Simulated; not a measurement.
Molecular dynamics of Fe

The input (input.yaml):

```yaml
accuracy: low
crystal:
  lattice:
    - [6.013738, 0.0, 0.0]
    - [0.0, 6.013738, 0.0]
    - [0.0, 0.0, 6.013738]
  atoms:
    - { symbol: Fe, position: [-0.1215215, 0.1992041, 0.00327656] }
    - { symbol: Fe, position: [0.36221243, 0.05591778, -0.00397113] }
    - { symbol: Fe, position: [0.08985175, 0.46519748, 0.15095977] }
    - { symbol: Fe, position: [-0.03370008, 0.25906201, 0.53520916] }
    - { symbol: Fe, position: [0.24663098, 0.24157452, 0.3746413] }
    - { symbol: Fe, position: [0.43545796, 0.40008275, 0.06128665] }
    - { symbol: Fe, position: [0.37252495, 0.01648118, 0.60890944] }
    - { symbol: Fe, position: [0.65754062, 0.18423219, 0.32096172] }
    - { symbol: Fe, position: [-0.17241011, 0.58095577, 0.52478332] }
    - { symbol: Fe, position: [0.17165685, 0.7995391, 0.24510006] }
    - { symbol: Fe, position: [0.19562533, 0.39867133, 0.75869841] }
    - { symbol: Fe, position: [0.40659431, 0.70039468, 0.49227481] }
    - { symbol: Fe, position: [0.79438962, 0.64597088, 0.14614535] }
    - { symbol: Fe, position: [0.54303386, 0.34765337, 0.69160055] }
    - { symbol: Fe, position: [0.19338325, 0.70527636, 0.82033324] }
    - { symbol: Fe, position: [0.75261418, 0.86296222, 0.85268813] }
basis:
  ecutwfc: 420.0
kpoints:
  mp_grid: { grid: [2, 2, 2] }
hamiltonian:
  xc: pbe
scf:
  occupations: { method: fermi_dirac, width: 0.36 }
  lower_state_search: "off"
md:
  timestep: 2.25
  n_steps: 109
  ensemble: nvt_langevin
  temperature: 3360.0
  initial_velocities: maxwell_boltzmann
  seed: 401231
  friction: 0.02
  temperature_schedule:
    - { n_steps: 82, end_temperature: 300.0 }
    - { n_steps: 27, end_temperature: 300.0 }
```

Launched with:

```bash
$ dft run input.yaml --threads 2 --pin off --max-ram 5120MiB --backend cpu --events-out ev --progress --plain --runs-dir out
```

It goes on from the last frame of an earlier run, with new velocities.

Output, in part (one step line in 4):

```
md step     0: t =     0.00 fs  T =  3150.0 K (target 3360.0 K)  F+E_penalty+E_count = -71676.24316095 eV  E_kin = 6.514704 eV  (11 SCF iters)
md step     4: t =     9.00 fs  T =  3494.2 K (target 3229.4 K)  F+E_penalty+E_count = -71677.10762300 eV  E_kin = 7.226551 eV  (10 SCF iters)
md step     8: t =    18.00 fs  T =  3622.6 K (target 3080.1 K)  F+E_penalty+E_count = -71678.23571836 eV  E_kin = 7.492056 eV  (9 SCF iters)
md step    12: t =    27.00 fs  T =  3343.8 K (target 2930.9 K)  F+E_penalty+E_count = -71679.09346087 eV  E_kin = 6.915604 eV  (9 SCF iters)
md step    16: t =    36.00 fs  T =  3708.1 K (target 2781.6 K)  F+E_penalty+E_count = -71679.51353025 eV  E_kin = 7.669021 eV  (9 SCF iters)
md step    20: t =    45.00 fs  T =  4215.3 K (target 2632.3 K)  F+E_penalty+E_count = -71679.52871204 eV  E_kin = 8.717960 eV  (10 SCF iters)
md step    24: t =    54.00 fs  T =  3103.0 K (target 2483.0 K)  F+E_penalty+E_count = -71679.37965136 eV  E_kin = 6.417501 eV  (8 SCF iters)
md step    28: t =    63.00 fs  T =  2994.1 K (target 2333.8 K)  F+E_penalty+E_count = -71679.05678448 eV  E_kin = 6.192261 eV  (8 SCF iters)
md step    32: t =    72.00 fs  T =  2196.2 K (target 2184.5 K)  F+E_penalty+E_count = -71678.55716354 eV  E_kin = 4.542175 eV  (8 SCF iters)
md step    36: t =    81.00 fs  T =  1997.9 K (target 2035.2 K)  F+E_penalty+E_count = -71678.20661016 eV  E_kin = 4.132076 eV  (8 SCF iters)
md step    40: t =    90.00 fs  T =  1544.2 K (target 1886.0 K)  F+E_penalty+E_count = -71678.01505105 eV  E_kin = 3.193707 eV  (10 SCF iters)
md step    44: t =    99.00 fs  T =  2178.8 K (target 1736.7 K)  F+E_penalty+E_count = -71678.06382420 eV  E_kin = 4.506170 eV  (8 SCF iters)
md step    48: t =   108.00 fs  T =  1950.2 K (target 1587.4 K)  F+E_penalty+E_count = -71678.30875796 eV  E_kin = 4.033405 eV  (8 SCF iters)
md step    52: t =   117.00 fs  T =  1891.3 K (target 1438.2 K)  F+E_penalty+E_count = -71678.34055831 eV  E_kin = 3.911489 eV  (8 SCF iters)
md step    56: t =   126.00 fs  T =  1787.1 K (target 1288.9 K)  F+E_penalty+E_count = -71678.10853122 eV  E_kin = 3.695954 eV  (8 SCF iters)
md step    60: t =   135.00 fs  T =  1646.4 K (target 1139.6 K)  F+E_penalty+E_count = -71678.63969402 eV  E_kin = 3.405051 eV  (10 SCF iters)
md step    64: t =   144.00 fs  T =  1620.5 K (target 990.4 K)  F+E_penalty+E_count = -71679.29691958 eV  E_kin = 3.351480 eV  (8 SCF iters)
md step    68: t =   153.00 fs  T =  1575.1 K (target 841.1 K)  F+E_penalty+E_count = -71679.72997959 eV  E_kin = 3.257649 eV  (8 SCF iters)
md step    72: t =   162.00 fs  T =  1268.0 K (target 691.8 K)  F+E_penalty+E_count = -71679.92431175 eV  E_kin = 2.622480 eV  (7 SCF iters)
md step    76: t =   171.00 fs  T =  1075.7 K (target 542.6 K)  F+E_penalty+E_count = -71680.05609111 eV  E_kin = 2.224819 eV  (8 SCF iters)
md step    80: t =   180.00 fs  T =   987.0 K (target 393.3 K)  F+E_penalty+E_count = -71680.36501850 eV  E_kin = 2.041321 eV  (9 SCF iters)
md step    84: t =   189.00 fs  T =  1054.1 K (target 300.0 K)  F+E_penalty+E_count = -71680.70270877 eV  E_kin = 2.180035 eV  (7 SCF iters)
md step    88: t =   198.00 fs  T =   877.5 K (target 300.0 K)  F+E_penalty+E_count = -71680.99912043 eV  E_kin = 1.814753 eV  (7 SCF iters)
md step    92: t =   207.00 fs  T =   732.2 K (target 300.0 K)  F+E_penalty+E_count = -71681.24039630 eV  E_kin = 1.514408 eV  (6 SCF iters)
md step    96: t =   216.00 fs  T =   762.5 K (target 300.0 K)  F+E_penalty+E_count = -71681.43104609 eV  E_kin = 1.576954 eV  (7 SCF iters)
md step   100: t =   225.00 fs  T =   737.2 K (target 300.0 K)  F+E_penalty+E_count = -71681.55916273 eV  E_kin = 1.524693 eV  (9 SCF iters)
md step   104: t =   234.00 fs  T =   711.6 K (target 300.0 K)  F+E_penalty+E_count = -71681.63511098 eV  E_kin = 1.471676 eV  (6 SCF iters)
md step   108: t =   243.00 fs  T =   600.2 K (target 300.0 K)  F+E_penalty+E_count = -71681.68222609 eV  E_kin = 1.241352 eV  (7 SCF iters)
md step   109: t =   245.25 fs  T =   555.8 K (target 300.0 K)  F+E_penalty+E_count = -71681.68538493 eV  E_kin = 1.149503 eV  (9 SCF iters)
```

The run went to its last step. The schedule's set-point averaged 556 K over the second half and the system 1101 K, so it lags behind the ramp. A run of 0.25 ps of so small a system gives no equilibrium averages. Spin polarisation was left off. Limits of this set-up: coarse k mesh, magnetic elements without spin, low accuracy level.

Mean squared displacements from the first frame to the last, about the centre of mass: Fe 0.70 Å².

Last frame:

```xyz
16
Lattice="6.0137 0.0000 0.0000 0.0000 6.0137 0.0000 0.0000 0.0000 6.0137" Properties=species:S:1:pos:R:3
Fe 0.376 0.234 0.624
Fe 2.562 -0.010 0.317
Fe 0.310 2.718 -0.057
Fe -0.376 0.379 3.034
Fe 1.875 1.299 2.098
Fe 2.587 3.587 0.499
Fe 2.864 -0.052 3.591
Fe 4.306 1.553 1.280
Fe -0.400 3.334 3.260
Fe 1.259 4.491 2.314
Fe 1.952 2.367 4.327
Fe 3.290 3.267 2.694
Fe 5.082 4.082 1.161
Fe 4.233 1.790 4.851
Fe 0.955 4.702 4.778
Fe 4.602 5.215 4.984
```

The run took 15 min on 2 threads of Arm Neoverse V2 (shared host), peak memory 1 GiB.
